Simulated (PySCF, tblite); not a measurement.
# C6H5FO: changes of charge, part 3 of 3

tblite 0.8.0 and PySCF 2.14.0. Atoms count from 0. Earlier steps stand in the parts before.

## Step 14: Single point (C₆H₅FO): wB97X-D3(BJ)/ma-def2-TZVP in N,N-dimethylformamide

Geometry: PBE0-D3(BJ)/def2-SVP.

What the job is given:

```
{"job": {"kind": "sp", "xc": "wB97X", "basis": "ma-def2-TZVP", "d3": "d3bj", "grid": 2, "solvent": "N,N-dimethylformamide"}, "charge": 0, "multiplicity": 1}
O      2.377553    -0.758167     0.053197
C      1.094995    -0.346189     0.024011
C      0.737670     1.005471    -0.050792
C     -0.608450     1.364467    -0.079466
C     -1.611432     0.399924    -0.035609
C     -1.227308    -0.935503     0.038457
F     -2.169941    -1.875606     0.079310
C      0.101647    -1.329139     0.069889
H      2.958943     0.008789     0.018554
H      1.515024     1.773714    -0.087906
H     -0.879605     2.420682    -0.138906
H     -2.670420     0.657968    -0.057827
H      0.369456    -2.383959     0.129340
```

Standard output:

```text
final grid: 116920 points
cycle   1  E = -407.0054376366  dE = -1.177e-03  |g| = 2.053e-02  |ddm| = 6.880e-01
cycle   2  E = -407.0055541557  dE = -1.165e-04  |g| = 1.260e-02  |ddm| = 1.737e-01
cycle   3  E = -407.0055901638  dE = -3.601e-05  |g| = 3.752e-03  |ddm| = 3.344e-02
cycle   4  E = -407.0055955467  dE = -5.383e-06  |g| = 1.670e-03  |ddm| = 2.964e-02
cycle   5  E = -407.0055964807  dE = -9.340e-07  |g| = 3.729e-04  |ddm| = 9.185e-03
cycle   6  E = -407.0055965365  dE = -5.573e-08  |g| = 1.515e-04  |ddm| = 9.234e-04
cycle   7  E = -407.0055965500  dE = -1.351e-08  |g| = 5.576e-05  |ddm| = 5.854e-04
cycle   8  E = -407.0055965533  dE = -3.363e-09  |g| = 1.982e-05  |ddm| = 3.212e-04
converged SCF energy = -407.0055965533
```

It took 30 s on 1 thread of Arm Neoverse V1, shared host; peak memory 1.6 GiB.

## Step 15: Single point (C6H5FO+ (doublet), O[C]1C=C(F)C=C[CH+]1): wB97X-D3(BJ)/ma-def2-TZVP in N,N-dimethylformamide

Geometry: PBE0-D3(BJ)/def2-SVP.

What the job is given:

```
{"job": {"kind": "sp", "xc": "wB97X", "basis": "ma-def2-TZVP", "d3": "d3bj", "grid": 2, "solvent": "N,N-dimethylformamide"}, "charge": 1, "multiplicity": 2}
O      2.220221    -0.725707     0.694338
C      1.036297    -0.349633     0.319808
C      0.680590     1.048139     0.228625
C     -0.587621     1.398852    -0.169731
C     -1.519355     0.394142    -0.484859
C     -1.143603    -0.985410    -0.391702
F     -2.045659    -1.868521    -0.698725
C      0.108627    -1.371559     0.004032
H      2.820399     0.010902     0.900020
H      1.426099     1.808533     0.478947
H     -0.875453     2.449376    -0.242863
H     -2.537607     0.633798    -0.803099
H      0.395724    -2.421897     0.077984
```

Standard output:

```text
final grid: 116920 points
cycle   1  E = -406.7716122972  dE = -1.349e-03  |g| = 1.831e-02  |ddm| = 5.178e-01
cycle   2  E = -406.7717170650  dE = -1.048e-04  |g| = 1.634e-02  |ddm| = 1.199e-01
cycle   3  E = -406.7718070115  dE = -8.995e-05  |g| = 3.022e-03  |ddm| = 1.841e-02
cycle   4  E = -406.7718177383  dE = -1.073e-05  |g| = 1.504e-03  |ddm| = 2.043e-02
cycle   5  E = -406.7718206036  dE = -2.865e-06  |g| = 6.011e-04  |ddm| = 5.354e-03
cycle   6  E = -406.7718219015  dE = -1.298e-06  |g| = 4.378e-04  |ddm| = 1.471e-03
cycle   7  E = -406.7718228919  dE = -9.904e-07  |g| = 2.279e-04  |ddm| = 1.995e-03
cycle   8  E = -406.7718231646  dE = -2.728e-07  |g| = 1.395e-04  |ddm| = 8.646e-04
cycle   9  E = -406.7718232645  dE = -9.990e-08  |g| = 6.731e-05  |ddm| = 6.365e-04
cycle  10  E = -406.7718232852  dE = -2.067e-08  |g| = 5.495e-05  |ddm| = 2.046e-04
cycle  11  E = -406.7718232987  dE = -1.352e-08  |g| = 3.355e-05  |ddm| = 1.808e-04
cycle  12  E = -406.7718233097  dE = -1.098e-08  |g| = 2.082e-05  |ddm| = 1.898e-04
cycle  13  E = -406.7718233142  dE = -4.503e-09  |g| = 1.454e-05  |ddm| = 1.229e-04
converged SCF energy = -406.7718233142
```

It took 57 s on 1 thread of Arm Neoverse V1, shared host; peak memory 1.6 GiB.

## Step 16: Changes of charge: wB97X-D3(BJ)/ma-def2-TZVP

This step combines the energies above: geometries from PBE0-D3(BJ)/def2-SVP, zero-point and thermal terms from PBE0-D3(BJ)/def2-SVP.

What the job is given:

```
{"job": {"kind": "rx", "dirs": [1], "geom": {"xc": "PBE0", "basis": "def2-SVP", "d3": "d3bj", "grid": 1}, "hess": 1, "level": {"xc": "wB97X", "basis": "ma-def2-TZVP", "d3": "d3bj", "solvents": ["N,N-dimethylformamide"]}}, "charge": 0, "multiplicity": 1}
O      2.377553    -0.758167     0.053197
C      1.094995    -0.346189     0.024011
C      0.737670     1.005471    -0.050792
C     -0.608450     1.364467    -0.079466
C     -1.611432     0.399924    -0.035609
C     -1.227308    -0.935503     0.038457
F     -2.169941    -1.875606     0.079310
C      0.101647    -1.329139     0.069889
H      2.958943     0.008789     0.018554
H      1.515024     1.773714    -0.087906
H     -0.879605     2.420682    -0.138906
H     -2.670420     0.657968    -0.057827
H      0.369456    -2.383959     0.129340
```

Output (the driver's rows laid out field by field):

```text
ionisation and electron attachment, wB97X-D3(BJ)/ma-def2-TZVP // PBE0-D3(BJ)/def2-SVP

row 1
  change                  oxidation
  charge                  1
  multiplicity            2
  vertical_ev             8.7809
  vertical_s2             0.781
  formula                 C6H5FO
  smiles                  O[C]1C=C(F)C=C[CH+]1
  kept                    yes
  pieces                  1
  point_group             Cs
  adiabatic_electronic_ev 8.6002
  adiabatic_ev            8.5866
  free_energy_ev          8.5643
  s2                      0.781
  bonds_moved             0 1 1.347 1.297; 1 2 1.4 1.445; 4 5 1.392 1.433; 5 6 1.332 1.299
  spin_on                 4 C 0.483; 2 C 0.291; 1 C 0.174; 0 O 0.171
  charge_moved            4 C 0.18; 0 O 0.154; 2 C 0.116; 1 C 0.112
  vertical_back_ev        8.3168
  relaxation_parent_ev    0.2834
  relaxation_ion_ev       0.1807
  reorganisation_ev       0.4641
  solution                solvent N,N-dimethylformamide, absolute_potential_v 6.3254, solvation_parent_kj -27.35, solvation_ion_kj -243.37
```

Run time: 37 min. Hardware: 1 thread of Arm Neoverse V1, shared host; peak memory 1.6 GiB.

Energy taken up on oxidation, or given off on reduction (eV; adiabatic with zero-point energy):

| change | product | vertical | adiabatic | free energy | reorganisation | ⟨S²⟩ |
| --- | --- | --- | --- | --- | --- | --- |
| oxidation (multiplicity 2) | O[C]1C=C(F)C=C[CH+]1 | 8.78 | 8.59 | 8.56 | 0.46 | 0.78 |

On oxidation to multiplicity 2 charge changes most on C4 (+0.18 e), O0 (+0.15 e), C2 (+0.12 e); the spin sits on C4 (0.48), C2 (0.29), C1 (0.17); the bond O0–C1 goes from 1.347 to 1.297 Å; the absolute potential is 6.33 V in N,N-dimethylformamide.

## Step 17: Single point (C₆H₅FO): wB97X-D3(BJ)/def2-TZVPP

Geometry: PBE0-D3(BJ)/def2-SVP.

Settings changed since step 16:

```diff
@@ -1,2 +1,2 @@
-{"job": {"kind": "rx", "dirs": [1], "geom": {"xc": "PBE0", "basis": "def2-SVP", "d3": "d3bj", "grid": 1}, "hess": 1, "level": {"xc": "wB97X", "basis": "ma-def2-TZVP", "d3": "d3bj", "solvents": ["N,N-dimethylformamide"]}}, "charge": 0, "multiplicity": 1}
+{"job": {"kind": "sp", "xc": "wB97X", "basis": "def2-TZVPP", "d3": "d3bj", "grid": 2}, "charge": 0, "multiplicity": 1}
 O      2.377553    -0.758167     0.053197
```

Standard output:

```text
coarse grid: 11792 points
cycle   1  E = -406.9098327170  dE =  1.868e+00  |g| = 7.241e-01  |ddm| = 5.230e+00
cycle   2  E = -406.9279747033  dE = -1.814e-02  |g| = 7.349e-01  |ddm| = 1.760e+00
cycle   3  E = -407.0090852440  dE = -8.111e-02  |g| = 7.270e-02  |ddm| = 1.079e+00
cycle   4  E = -407.0100407593  dE = -9.555e-04  |g| = 2.880e-02  |ddm| = 1.164e-01
cycle   5  E = -407.0102231489  dE = -1.824e-04  |g| = 7.763e-03  |ddm| = 4.135e-02
cycle   6  E = -407.0102359576  dE = -1.281e-05  |g| = 1.756e-03  |ddm| = 1.522e-02
cycle   7  E = -407.0102367500  dE = -7.924e-07  |g| = 7.292e-04  |ddm| = 3.908e-03
final grid: 116920 points
cycle   8  E = -406.9964376847  dE = -7.388e-05  |g| = 5.586e-03  |ddm| = 8.360e-02
cycle   9  E = -406.9964382557  dE = -5.711e-07  |g| = 5.282e-03  |ddm| = 1.396e-02
cycle  10  E = -406.9964420931  dE = -3.837e-06  |g| = 4.826e-04  |ddm| = 6.530e-03
cycle  11  E = -406.9964421321  dE = -3.901e-08  |g| = 1.858e-04  |ddm| = 8.038e-04
cycle  12  E = -406.9964421404  dE = -8.342e-09  |g| = 3.227e-05  |ddm| = 3.289e-04
converged SCF energy = -406.9964421404
```

Run time: 26 s. Hardware: 1 thread of Arm Neoverse V1, shared host; peak memory 1.3 GiB.

## Step 18: Single point (C₆H₅FO+ (doublet)): wB97X-D3(BJ)/def2-TZVPP

Geometry: PBE0-D3(BJ)/def2-SVP, that of another charge or spin state.

Settings changed since step 17:

```diff
@@ -1,2 +1,2 @@
-{"job": {"kind": "sp", "xc": "wB97X", "basis": "def2-TZVPP", "d3": "d3bj", "grid": 2}, "charge": 0, "multiplicity": 1}
+{"job": {"kind": "sp", "xc": "wB97X", "basis": "def2-TZVPP", "d3": "d3bj", "grid": 2}, "charge": 1, "multiplicity": 2}
 O      2.377553    -0.758167     0.053197
```

Standard output:

```text
final grid: 116920 points
cycle   1  E = -406.6745338149  dE = -3.133e-09  |g| = 2.582e-05  |ddm| = 5.430e-05
converged SCF energy = -406.6745338149
```

Wall time 2.3 min (1 thread of Arm Neoverse V1, shared host); peak memory 1.7 GiB.

## Step 19: Single point (C6H5FO): wB97X-D3(BJ)/def2-TZVPP

Geometry: PBE0-D3(BJ)/def2-SVP, that of another charge or spin state.

What the job is given:

```
{"job": {"kind": "sp", "xc": "wB97X", "basis": "def2-TZVPP", "d3": "d3bj", "grid": 2}, "charge": 0, "multiplicity": 1}
O      2.220221    -0.725707     0.694338
C      1.036297    -0.349633     0.319808
C      0.680590     1.048139     0.228625
C     -0.587621     1.398852    -0.169731
C     -1.519355     0.394142    -0.484859
C     -1.143603    -0.985410    -0.391702
F     -2.045659    -1.868521    -0.698725
C      0.108627    -1.371559     0.004032
H      2.820399     0.010902     0.900020
H      1.426099     1.808533     0.478947
H     -0.875453     2.449376    -0.242863
H     -2.537607     0.633798    -0.803099
H      0.395724    -2.421897     0.077984
```

Standard output:

```text
coarse grid: 11792 points
cycle   1  E = -406.9038657153  dE =  1.888e+00  |g| = 7.130e-01  |ddm| = 4.993e+00
cycle   2  E = -406.9276653898  dE = -2.380e-02  |g| = 6.949e-01  |ddm| = 1.446e+00
cycle   3  E = -406.9997963765  dE = -7.213e-02  |g| = 7.156e-02  |ddm| = 8.498e-01
cycle   4  E = -407.0007140886  dE = -9.177e-04  |g| = 2.931e-02  |ddm| = 1.092e-01
cycle   5  E = -407.0009000807  dE = -1.860e-04  |g| = 7.775e-03  |ddm| = 3.909e-02
cycle   6  E = -407.0009132300  dE = -1.315e-05  |g| = 1.834e-03  |ddm| = 1.507e-02
cycle   7  E = -407.0009141434  dE = -9.134e-07  |g| = 7.063e-04  |ddm| = 3.429e-03
final grid: 116920 points
cycle   8  E = -406.9860244958  dE = -6.741e-05  |g| = 6.259e-03  |ddm| = 7.514e-02
cycle   9  E = -406.9860250765  dE = -5.808e-07  |g| = 6.014e-03  |ddm| = 1.673e-02
cycle  10  E = -406.9860297709  dE = -4.694e-06  |g| = 4.636e-04  |ddm| = 7.132e-03
cycle  11  E = -406.9860298108  dE = -3.990e-08  |g| = 1.941e-04  |ddm| = 8.961e-04
cycle  12  E = -406.9860298208  dE = -1.000e-08  |g| = 3.648e-05  |ddm| = 3.307e-04
cycle  13  E = -406.9860298216  dE = -7.720e-10  |g| = 2.232e-05  |ddm| = 1.068e-04
converged SCF energy = -406.9860298216
```

It took 28 s on 1 thread of Arm Neoverse V1, shared host; peak memory 1.3 GiB.

## Step 20: Single point (C₆H₅FO+ (doublet), O[C]1C=C(F)C=C[CH+]1): wB97X-D3(BJ)/def2-TZVPP

Geometry: PBE0-D3(BJ)/def2-SVP.

Settings changed since step 19:

```diff
@@ -1,2 +1,2 @@
-{"job": {"kind": "sp", "xc": "wB97X", "basis": "def2-TZVPP", "d3": "d3bj", "grid": 2}, "charge": 0, "multiplicity": 1}
+{"job": {"kind": "sp", "xc": "wB97X", "basis": "def2-TZVPP", "d3": "d3bj", "grid": 2}, "charge": 1, "multiplicity": 2}
 O      2.220221    -0.725707     0.694338
```

Standard output:

```text
final grid: 116920 points
cycle   1  E = -406.6680926547  dE = -2.184e-02  |g| = 1.645e-01  |ddm| = 5.670e-01
cycle   2  E = -406.6738432789  dE = -5.751e-03  |g| = 1.298e-01  |ddm| = 2.075e-01
cycle   3  E = -406.6806626215  dE = -6.819e-03  |g| = 2.272e-02  |ddm| = 1.015e-01
cycle   4  E = -406.6809037579  dE = -2.411e-04  |g| = 7.753e-03  |ddm| = 2.905e-02
cycle   5  E = -406.6810636371  dE = -1.599e-04  |g| = 4.130e-03  |ddm| = 1.657e-02
cycle   6  E = -406.6811048084  dE = -4.117e-05  |g| = 1.957e-03  |ddm| = 7.880e-03
cycle   7  E = -406.6811182213  dE = -1.341e-05  |g| = 1.068e-03  |ddm| = 5.175e-03
cycle   8  E = -406.6811220736  dE = -3.852e-06  |g| = 6.715e-04  |ddm| = 2.704e-03
cycle   9  E = -406.6811234551  dE = -1.382e-06  |g| = 3.324e-04  |ddm| = 1.685e-03
cycle  10  E = -406.6811238608  dE = -4.056e-07  |g| = 1.381e-04  |ddm| = 1.121e-03
cycle  11  E = -406.6811239400  dE = -7.924e-08  |g| = 5.977e-05  |ddm| = 5.384e-04
cycle  12  E = -406.6811239515  dE = -1.151e-08  |g| = 4.562e-05  |ddm| = 1.109e-04
cycle  13  E = -406.6811239588  dE = -7.290e-09  |g| = 2.715e-05  |ddm| = 1.003e-04
converged SCF energy = -406.6811239588
```

Run time: 55 s. Hardware: 1 thread of Arm Neoverse V1, shared host; peak memory 1.6 GiB.

## Step 21: Changes of charge: wB97X-D3(BJ)/def2-TZVPP

This step combines the energies above: geometries from PBE0-D3(BJ)/def2-SVP, zero-point and thermal terms from PBE0-D3(BJ)/def2-SVP.

What the job is given:

```
{"job": {"kind": "rx", "dirs": [1], "geom": {"xc": "PBE0", "basis": "def2-SVP", "d3": "d3bj", "grid": 1}, "hess": 1, "level": {"xc": "wB97X", "basis": "def2-TZVPP", "d3": "d3bj"}}, "charge": 0, "multiplicity": 1}
O      2.377553    -0.758167     0.053197
C      1.094995    -0.346189     0.024011
C      0.737670     1.005471    -0.050792
C     -0.608450     1.364467    -0.079466
C     -1.611432     0.399924    -0.035609
C     -1.227308    -0.935503     0.038457
F     -2.169941    -1.875606     0.079310
C      0.101647    -1.329139     0.069889
H      2.958943     0.008789     0.018554
H      1.515024     1.773714    -0.087906
H     -0.879605     2.420682    -0.138906
H     -2.670420     0.657968    -0.057827
H      0.369456    -2.383959     0.129340
```

Output (the driver's rows laid out field by field):

```text
ionisation and electron attachment, wB97X-D3(BJ)/def2-TZVPP // PBE0-D3(BJ)/def2-SVP

row 1
  change                  oxidation
  charge                  1
  multiplicity            2
  vertical_ev             8.7596
  vertical_s2             0.781
  formula                 C6H5FO
  smiles                  O[C]1C=C(F)C=C[CH+]1
  kept                    yes
  pieces                  1
  point_group             Cs
  adiabatic_electronic_ev 8.5802
  adiabatic_ev            8.5667
  free_energy_ev          8.5443
  s2                      0.781
  bonds_moved             0 1 1.347 1.297; 1 2 1.4 1.445; 4 5 1.392 1.433; 5 6 1.332 1.299
  spin_on                 4 C 0.483; 2 C 0.293; 1 C 0.173; 0 O 0.171
  charge_moved            4 C 0.181; 0 O 0.153; 2 C 0.116; 1 C 0.112
  vertical_back_ev        8.2969
  relaxation_parent_ev    0.2833
  relaxation_ion_ev       0.1793
  reorganisation_ev       0.4626
```

Run time: 4.1 min. Hardware: 1 thread of Arm Neoverse V1, shared host; peak memory 1.6 GiB.

Energy taken up on oxidation, or given off on reduction (eV; adiabatic with zero-point energy):

| change | product | vertical | adiabatic | free energy | reorganisation | ⟨S²⟩ |
| --- | --- | --- | --- | --- | --- | --- |
| oxidation (multiplicity 2) | O[C]1C=C(F)C=C[CH+]1 | 8.76 | 8.57 | 8.54 | 0.46 | 0.78 |

On oxidation to multiplicity 2 charge changes most on C4 (+0.18 e), O0 (+0.15 e), C2 (+0.12 e); the spin sits on C4 (0.48), C2 (0.29), C1 (0.17); the bond O0–C1 goes from 1.347 to 1.297 Å.

## Step 22: Results

This closing draws on all 3 parts.

| quantity | value |
| --- | --- |
| strongest single infrared mode (GFN2-xTB) | 1122 cm⁻¹, 182 km/mol |
| zero-point energy (GFN2-xTB) | 58.5 kcal/mol |
| point group | Cs |
| rotational constants (main isotopes) | 3.77, 1.80, 1.22 GHz |
| ionisation energy (wB97X-D3(BJ)/ma-def2-TZVP) | vertical 8.78 eV, adiabatic 8.59 eV |
| ionisation energy (wB97X-D3(BJ)/def2-TZVPP) | vertical 8.76 eV, adiabatic 8.57 eV |

In words: All 33 modes are real, so the xTB geometry is a minimum. The strongest single mode, at 1122 cm⁻¹, moves mainly H12. Unscaled tight-binding wavenumbers are off by several per cent, some by more. Its intensities can rank the bands wrongly. Relaxing lowered the energy by 0.033 eV in 5 steps; the close pair that moved most is C5–F6, from 1.349 to 1.332 Å (PBE0/def2-SVP). At wB97X-D3(BJ)/ma-def2-TZVP, relaxation with the zero-point term after oxidation moves the energy taken up from 8.78 eV (vertical) to 8.59 eV (adiabatic, with zero-point energy).
